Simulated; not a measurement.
# SnO2 (rutile type): optical response by level, part 3 of 3

Aim: the dielectric function of SnO2 (rutile type) in the independent-particle picture, and how it depends on the functional and on the gap. The runs, in order: HSE06 for the gap; optics with PBE on 4×4×6; optics with r2SCAN on 4×4×6; optics with PBE and scissors to the HSE06 gap on 4×4×6; optics with PBE with spin-orbit coupling on 4×4×6.

Plane waves, PAW; no local fields, no excitons; no spin-orbit coupling unless a run is so named. The steps go on from the part before.

## 6. Optics, PBE with spin-orbit coupling

Contents of input.yaml:

```yaml
crystal:
  lattice:
    - [4.7605737225, 0.0, 0.0]
    - [0.0, 4.7605737225, 0.0]
    - [0.0, 0.0, 3.2000802721]
  atoms:
    - { symbol: Sn, position: [0.0, 0.0, 0.0] }
    - { symbol: Sn, position: [0.5, 0.5, 0.5] }
    - { symbol: O, position: [0.3058781126, 0.3058781126, 0.0] }
    - { symbol: O, position: [0.1941218874, 0.8058781126, 0.5] }
    - { symbol: O, position: [0.8058781126, 0.1941218874, 0.5] }
    - { symbol: O, position: [0.6941218874, 0.6941218874, 0.0] }
kpoints:
  mp_grid: { grid: [4, 4, 6] }
hamiltonian:
  xc: pbe
scf:
  occupations: { method: fermi_dirac, width: 0.02 }
  n_extra_bands: 40
magnetization:
  noncollinear: true
  spin_orbit: true
output:
  optics: { e_range: [0, 12], de: 0.05, sigma: 0.1, bands: scf }
  write_density: true
  write_potential: true
  elf: true
  volumetric_format: npy
```

On the command line:

```sh
$ dft run input.yaml --threads 4 --pin off --max-ram 5529MiB --backend cpu --events-out ev --progress --plain --runs-dir out
```

Standard output:

```text
Warning: RAYON_NUM_THREADS=4 ignored (pool sized by the plan → 4); use --threads N
scf.n_extra_bands = 40 over 52 filled bands (N_el = 52.0): the run solves 92 bands
Engine: dft, aarch64-unknown-linux-gnu
Pseudopotentials: kind: paw_fr
Pseudopotential: Sn, paw_fr, valence charge 14, recommended cutoff 420 eV (normal), Sn.paw#standard-fr
Pseudopotential: O, paw_fr, valence charge 6, recommended cutoff 420 eV (normal), O.paw#standard-fr
Functional definition: PBE
  parameter kappa = 0.804
  parameter beta = 0.06672455060314922
  exchange = pbe_x(kappa = kappa, mu = beta*pi^2/3)
  correlation = pbe_c(beta = beta)
non-collinear run that drives no moment, with spin-orbit: no starting moment large enough to seed its density (crystal.atoms[].spin), no starting occupations that ask for one, no magnetisation constraint and no magnetic field, so the semilocal B_xc is pinned to zero
Crystal: 6 atoms, lattice volume = 72.524 Å³
Basis set: ecut = 420 eV, 1427 PW (Γ)
Bands: 92, of which v1, the nominal top of the filled ones, is band 52 counted from 1 (51 counted from 0)
Symmetry: 16 space group operations + 16 with time reversal
Magnetic group: BNS 136.496 (UNI 1156), of the structure as read, at distance tolerance 4.2e-5 Å
k-points: 24 of 96
Projection manifold: j_resolved (fully-relativistic pseudo-atomic orbitals)
Non-local potential: Sn, projectors of the file, l = 0: 2, l = 1: 4, l = 2: 4, l = 3: 4
Non-local potential: O, projectors of the file, l = 0: 2, l = 1: 4, l = 2: 2
PAW form: soft (Blöchl's): semilocal exchange-correlation on the pseudo side does not see the compensation charge
PAW one-centre angular grid: Sn, 590 points (default); XC on 64 Gauss nodes
PAW one-centre angular grid: O, 110 points (default); XC on 64 Gauss nodes
Initial density: superposition of atomic densities (chi_scale 0.1, normalization cell, long waves kept (reshape's long-wave potential 0.00 eV rms))
Initial wavefunctions: pseudopotential atomic-orbital guess
Functional: x = pbe(κ = 0.804, μ = 0.2195149727645171), c = pbe(β = 0.06672455060314922)
SCF iter   1: F=—  HF=-14323.222493 eV  |F-HF|=—  |Δ(HF+E_count)|=         —  Δρ=8.85e-2  dr2=4.15e0  dr2_m=0.00e0 (ungated)  ethr=3.10e-3  |M|=0.00e0 ∫|m|=0.00e0 μB  |m|>n=0.0e0 m-floor=0.0e0 τ_xc=0.0e0  β_m=0.30  ⟨swp⟩=5.8  Hψ=5072  notcnv=0  defer=566
preconditioner: auto → Resta (q_TF=auto, 2.581 Å⁻¹)  ε∞=2.4  [insulator: Δε(μ)=1.677 eV  Ē_g=26.294 eV  σ=0.020 eV  W_gap=1.00  n_scr=18 (ndim 8)  ℏωp=31.4 eV  f_vac=0.000  D(μ)=0.00/eV (n_scr^D=0)  ε∞_Penn≈2.4]
spin=Noncollinear: Resta preconditioning applied to the charge; magnetization (m_x, m_y, m_z) channels mix plain (no charge-response kernel on spin).
SCF iter   2: F=—  HF=-14322.438850 eV  |F-HF|=—  |Δ(HF+E_count)|=   7.84e-1  Δρ=5.43e-2  dr2=1.31e0  dr2_m=0.00e0 (ungated)  ethr=3.10e-3  |M|=0.00e0 ∫|m|=0.00e0 μB  |m|>n=0.0e0 m-floor=0.0e0 τ_xc=0.0e0  β_m=0.48  ⟨swp⟩=2.9  Hψ=1645  notcnv=0  defer=826
SCF iter   3: F=—  HF=-14322.168715 eV  |F-HF|=—  |Δ(HF+E_count)|=   2.70e-1  Δρ=1.69e-2  dr2=1.19e-1  dr2_m=0.00e0 (ungated)  ethr=2.51e-3  |M|=0.00e0 ∫|m|=0.00e0 μB  |m|>n=0.0e0 m-floor=0.0e0 τ_xc=0.0e0  β_m=0.59  ⟨swp⟩=3.0  Hψ=1382  notcnv=0  defer=826
SCF iter   4: F=—  HF=-14322.158928 eV  |F-HF|=—  |Δ(HF+E_count)|=   9.79e-3  Δρ=2.48e-3  dr2=2.69e-3  dr2_m=0.00e0 (ungated)  ethr=2.28e-4  |M|=0.00e0 ∫|m|=0.00e0 μB  |m|>n=0.0e0 m-floor=0.0e0 τ_xc=0.0e0  β_m=0.69  ⟨swp⟩=3.0  Hψ=1382  notcnv=0  defer=826
SCF iter   5: F=—  HF=-14322.161725 eV  |F-HF|=—  |Δ(HF+E_count)|=   2.80e-3  Δρ=7.19e-4  dr2=2.69e-4  dr2_m=0.00e0 (ungated)  ethr=5.17e-6  |M|=0.00e0 ∫|m|=0.00e0 μB  |m|>n=0.0e0 m-floor=0.0e0 τ_xc=0.0e0  β_m=0.84  ⟨swp⟩=2.0  Hψ=1079  notcnv=0  defer=826
SCF iter   6: F=—  HF=-14322.162119 eV  |F-HF|=—  |Δ(HF+E_count)|=   3.94e-4  Δρ=7.60e-5  dr2=3.36e-6  dr2_m=0.00e0 (ungated)  ethr=5.17e-7  |M|=0.00e0 ∫|m|=0.00e0 μB  |m|>n=0.0e0 m-floor=0.0e0 τ_xc=0.0e0  β_m=0.92  ⟨swp⟩=2.0  Hψ=1100  notcnv=0  defer=826
SCF iter   7: F=—  HF=-14322.162125 eV  |F-HF|=—  |Δ(HF+E_count)|=   5.67e-6  Δρ=1.30e-5  dr2=8.18e-8  dr2_m=0.00e0 (ungated)  ethr=6.46e-9  |M|=0.00e0 ∫|m|=0.00e0 μB  |m|>n=0.0e0 m-floor=0.0e0 τ_xc=0.0e0  β_m=0.96  ⟨swp⟩=2.0  Hψ=1460  notcnv=0  defer=826
SCF iter   8: F=—  HF=-14322.162125 eV  |F-HF|=—  |Δ(HF+E_count)|=   7.79e-8  Δρ=2.21e-6  dr2=3.28e-9  dr2_m=0.00e0 (ungated)  ethr=1.57e-10  |M|=0.00e0 ∫|m|=0.00e0 μB  |m|>n=0.0e0 m-floor=0.0e0 τ_xc=0.0e0  β_m=0.98  ⟨swp⟩=2.8  Hψ=1287  notcnv=0  defer=826
SCF iter   9: F=—  HF=-14322.162125 eV  |F-HF|=—  |Δ(HF+E_count)|=   3.65e-9  Δρ=3.07e-7  dr2=5.96e-11  dr2_m=0.00e0 (ungated)  ethr=6.32e-12  |M|=0.00e0 ∫|m|=0.00e0 μB  |m|>n=0.0e0 m-floor=0.0e0 τ_xc=0.0e0  β_m=0.99  ⟨swp⟩=2.2  Hψ=1132  notcnv=0  defer=826
SCF iter  10: F=-14322.162125 eV  HF=-14322.162125 eV  |F-HF|=1.09e-11  |Δ(HF+E_count)|=  1.00e-10  Δρ=5.24e-8  dr2=2.05e-12  dr2_m=0.00e0 (ungated)  ethr=1.00e-12  |M|=0.00e0 ∫|m|=0.00e0 μB  |m|>n=0.0e0 m-floor=0.0e0 τ_xc=0.0e0  ⟨swp⟩=12.5  Hψ=6056  notcnv=0
SCF 1 converged in 10 iterations: F = -14322.162125 eV  dr2 = 2.05e-12
Optics k sum: 0 of 24 k-points
[...]
SCF converged after 10 iterations
Magnetization: |M| = 0.0000 μB,  M = (+0.0000, +0.0000, +0.0000) μB
Absolute magnetization: 0.0000 μB (∫|m|)
  site 0: m = (+0.0000, +0.0000, +0.0000) μB, |m| = 0.0000 μB  (R = 0.85 Å)
  site 1: m = (+0.0000, +0.0000, +0.0000) μB, |m| = 0.0000 μB  (R = 0.85 Å)
  site 2: m = (+0.0000, +0.0000, +0.0000) μB, |m| = 0.0000 μB  (R = 0.85 Å)
  site 3: m = (+0.0000, +0.0000, +0.0000) μB, |m| = 0.0000 μB  (R = 0.85 Å)
  site 4: m = (+0.0000, +0.0000, +0.0000) μB, |m| = 0.0000 μB  (R = 0.85 Å)
  site 5: m = (+0.0000, +0.0000, +0.0000) μB, |m| = 0.0000 μB  (R = 0.85 Å)
Free energy (F): -14322.162125 eV
Harris-Foulkes:  -14322.162125 eV  (|F-HF|=1.09e-11)
Internal energy: -14322.162125 eV  (E = F + TS)
E sigma→0 (E₀):  -14322.162125 eV
Fermi energy:    9.874715 eV
--- Per-component energies (eV) ---
  E_band       = -124.911266
  E_kinetic    = 1083.467515
  E_local      = -2883.517530  (includes V_loc(G=0)·N_el)
  E_nonlocal   = 134.951396
  E_hartree    = 1497.531172
  E_xc         = -1054.956318
  E_vxc        = -563.485628  (∫ρ·V_xc dr)
  E_paw        = -8934.313917  (= ΣΔE_a)
  E_vpaw       = -891.399325  (= ΣTr[D̂ρ^β])
  E_aug_tail   = 0.009980  (compensation charges beyond the density's cutoff)
  E_ewald      = -4165.334423
  E_smearing   = -0.000000  (= −TS)
  E_closure    = 0.000000  (closes the sum)
  Σ components = -14322.162125   (vs F -14322.162125, Δ=0.00e0)
--- Band table (eV; the first three rows and the last of 24) ---
  k-point 0: bands = ["-11.9211", "-11.9211", "-11.4137", "-11.4137", "-11.3054", "-11.3054", "-11.2463", "-11.2463", "-10.5825", "-10.5825", "-10.4855", "-10.4855", "-10.3423", "-10.3423", "-10.2430", "-10.2430", "-10.1619", "-10.1619", "-10.1542", "-10.1542", "-9.5182", "-9.5182", "-7.7613", "-7.7613", "-7.7262", "-7.7262", "-5.9619", "-5.9619", "1.2217", "1.2217", "5.2339", "5.2339", "5.3296", "5.3296", "5.4275", "5.4275", "6.2625", "6.2625", "7.3326", "7.3326", "7.4077", "7.4077", "8.0788", "8.0788", "8.0952", "8.0952", "8.5421", "8.5421", "8.5667", "8.5667", "9.3227", "9.3227", "10.4267", "10.4267", "15.4112", "15.4112", "15.4750", "15.4750", "15.6808", "15.6808", "19.6602", "19.6602", "19.7190", "19.7190", "21.2287", "21.2287", "21.4979", "21.4979", "21.8446", "21.8446", "21.9056", "21.9056", "24.3252", "24.3252", "25.9109", "25.9109", "28.2932", "28.2932", "28.7699", "28.7699", "28.7800", "28.7800", "28.9232", "28.9232", "28.9524", "28.9524", "28.9649", "28.9649", "30.0285", "30.0285", "30.1011", "30.1011"]
  k-point 1: bands = ["-11.8188", "-11.8188", "-11.4287", "-11.4287", "-11.3848", "-11.3848", "-11.2714", "-11.2714", "-10.5921", "-10.5921", "-10.5076", "-10.5076", "-10.4517", "-10.4517", "-10.2685", "-10.2685", "-10.2036", "-10.2036", "-10.1681", "-10.1681", "-9.3755", "-9.3755", "-7.3596", "-7.3596", "-7.3245", "-7.3245", "-6.1696", "-6.1696", "1.2183", "1.2183", "5.2199", "5.2199", "5.4623", "5.4623", "5.5826", "5.5826", "5.8193", "5.8193", "6.4427", "6.4427", "7.1455", "7.1455", "7.1944", "7.1944", "7.2038", "7.2038", "8.5616", "8.5616", "8.5765", "8.5765", "9.0982", "9.0982", "11.9255", "11.9255", "15.8827", "15.8827", "16.5411", "16.5411", "16.7609", "16.7609", "18.4416", "18.4416", "20.7712", "20.7712", "21.2653", "21.2653", "21.3784", "21.3784", "21.4478", "21.4478", "21.8644", "21.8644", "23.9878", "23.9878", "24.4228", "24.4228", "26.0470", "26.0470", "26.1713", "26.1713", "28.8476", "28.8476", "29.6374", "29.6374", "29.6868", "29.6868", "30.0372", "30.0372", "30.0660", "30.0660", "32.4690", "32.4690"]
  k-point 2: bands = ["-11.6089", "-11.6089", "-11.6042", "-11.6042", "-11.5816", "-11.5816", "-11.2998", "-11.2998", "-10.5673", "-10.5673", "-10.5427", "-10.5427", "-10.5291", "-10.5291", "-10.3317", "-10.3317", "-10.1695", "-10.1695", "-10.1583", "-10.1583", "-8.8148", "-8.8148", "-6.8251", "-6.8251", "-6.6386", "-6.6386", "-6.6141", "-6.6141", "1.3932", "1.3932", "3.7294", "3.7294", "5.1253", "5.1253", "5.6032", "5.6032", "5.7006", "5.7006", "6.3247", "6.3247", "6.3373", "6.3373", "6.4044", "6.4044", "6.9540", "6.9540", "8.3407", "8.3407", "8.3416", "8.3416", "8.4928", "8.4928", "13.9576", "13.9576", "16.1296", "16.1296", "18.0831", "18.0831", "18.4889", "18.4889", "18.7703", "18.7703", "20.3482", "20.3482", "20.6297", "20.6297", "20.9767", "20.9767", "21.8374", "21.8374", "22.0388", "22.0388", "22.8797", "22.8797", "23.7729", "23.7729", "24.4696", "24.4696", "24.5008", "24.5008", "28.0811", "28.0811", "30.0553", "30.0553", "30.1014", "30.1014", "31.1065", "31.1065", "31.1083", "31.1083", "33.3013", "33.3013"]
  k-point 23: bands = ["-11.7215", "-11.7215", "-11.7215", "-11.7215", "-11.4083", "-11.4083", "-11.4083", "-11.4083", "-10.5684", "-10.5684", "-10.5684", "-10.5684", "-10.4332", "-10.4332", "-10.4332", "-10.4332", "-10.1399", "-10.1399", "-10.1399", "-10.1399", "-7.6602", "-7.6602", "-7.6602", "-7.6602", "-6.3619", "-6.3619", "-6.3619", "-6.3619", "1.4080", "1.4080", "1.4080", "1.4080", "4.3688", "4.3688", "4.3688", "4.3688", "6.7586", "6.7586", "6.7586", "6.7586", "6.9384", "6.9384", "6.9384", "6.9384", "8.3792", "8.3792", "8.3792", "8.3792", "8.5023", "8.5023", "8.5023", "8.5023", "14.0451", "14.0451", "14.0451", "14.0451", "18.1661", "18.1661", "18.1661", "18.1661", "20.1695", "20.1695", "20.1695", "20.1695", "20.4144", "20.4144", "20.4144", "20.4144", "22.3970", "22.3970", "22.3970", "22.3970", "24.5547", "24.5547", "24.5547", "24.5547", "25.0496", "25.0496", "25.0496", "25.0496", "26.9593", "26.9593", "26.9593", "26.9593", "28.4304", "28.4304", "28.4304", "28.4304", "31.4214", "31.4214", "31.4214", "31.4214"]
```

Run time: 2.7 min. Hardware: 4 threads of Arm Neoverse V1, shared host; peak memory 1.6 GiB.

From the head of optics.tsv:

```
# eps_inf(xx yy zz) = 4.261018 4.261018 4.574250
# eps_inf_bands = summed_by_request
# eps_inf_summed_bands(xx yy zz) = 4.261018 4.261018 4.574250
# eps2_relative_error = 0.0018
# eps_inf_relative_error = 0.0037
# f_sum_n_eff(xx yy zz) = 21.749542 21.749542 22.291787 of n_electrons = 52.000000
# n_bands = 92
# valid_up_to_ev = 19.958127
# least_direct_gap_ev = 1.104060e0 at k(fractional) = 0.000000 0.000000 0.000000, k_point = 0, channel = 0, bands = 51 52 (counted from 0)
```

The dielectric function from optics.tsv (yy equals xx), one row in 14 (narrow peaks fall between the rows):

```csv
E (eV),ε₂ xx,ε₂ zz,ε₁ xx,ε₁ zz
1.60,0.01,0.00,4.71,4.81
2.30,1.01,0.04,4.88,5.18
3.00,1.18,0.43,4.49,5.86
3.70,1.27,1.51,4.36,5.70
4.40,1.32,1.86,4.37,5.44
5.10,1.40,2.14,4.69,5.43
5.80,2.91,2.63,5.35,5.66
6.50,3.79,3.59,4.89,5.09
7.20,3.31,3.71,1.55,5.33
7.90,2.37,5.93,2.86,5.12
8.60,2.64,8.49,3.39,1.82
9.30,3.95,5.17,3.15,0.25
10.00,3.81,4.18,0.74,-0.77
10.70,2.71,2.79,0.71,-0.63
11.40,2.69,2.19,1.38,-0.03
```

Tallest peaks of ε₂ (mean of the periodic axes): 4.5 at 6.95 eV, 4.7 at 8.65 eV, 5.0 at 9.70 eV.

## 7. The levels side by side

```
                       level   mesh  least direct gap on the mesh (eV)                        ε∞  tallest peak of ε₂     time
                         PBE  4×4×6                               1.10  4.52 (xx, yy), 4.82 (zz)      5.2 at 9.70 eV     14 s
                      r2SCAN  4×4×6                               1.77  3.96 (xx, yy), 4.29 (zz)     4.9 at 10.55 eV     22 s
      PBE + 1.74 eV scissors  4×4×6                               2.84  3.86 (xx, yy), 4.16 (zz)     5.2 at 11.45 eV     14 s
PBE with spin-orbit coupling  4×4×6                               1.10  4.26 (xx, yy), 4.57 (zz)      5.0 at 9.70 eV  2.7 min
```

## 8. Outcome

The summary covers parts 1 to 3.

```
                                        quantity                     value
                                         ε∞, PBE  4.52 (xx, yy), 4.82 (zz)
                                      ε∞, r2SCAN  3.96 (xx, yy), 4.29 (zz)
                      ε∞, PBE + 1.74 eV scissors  3.86 (xx, yy), 4.16 (zz)
                ε∞, PBE with spin-orbit coupling  4.26 (xx, yy), 4.57 (zz)
                         tallest peak of ε₂, PBE            5.2 at 9.70 eV
                      tallest peak of ε₂, r2SCAN           4.9 at 10.55 eV
      tallest peak of ε₂, PBE + 1.74 eV scissors           5.2 at 11.45 eV
tallest peak of ε₂, PBE with spin-orbit coupling            5.0 at 9.70 eV
                                HSE06 direct gap                   2.84 eV
```

**Reading.** From PBE to PBE + 1.74 eV scissors the direct gap grows from 1.10 to 2.84 eV, and ε∞ goes from 4.62 to 3.96 (mean of the axes): a wider gap screens less. Spin-orbit coupling moves the direct gap by +0.01 eV; ε∞ doesn't compare between these two runs, as the bands summed differ. The response is anisotropic: with PBE ε∞ is 4.52 (xx, yy), 4.82 (zz). Local fields and excitons are left out: both change ε∞, and without excitons the onset lacks its lines.
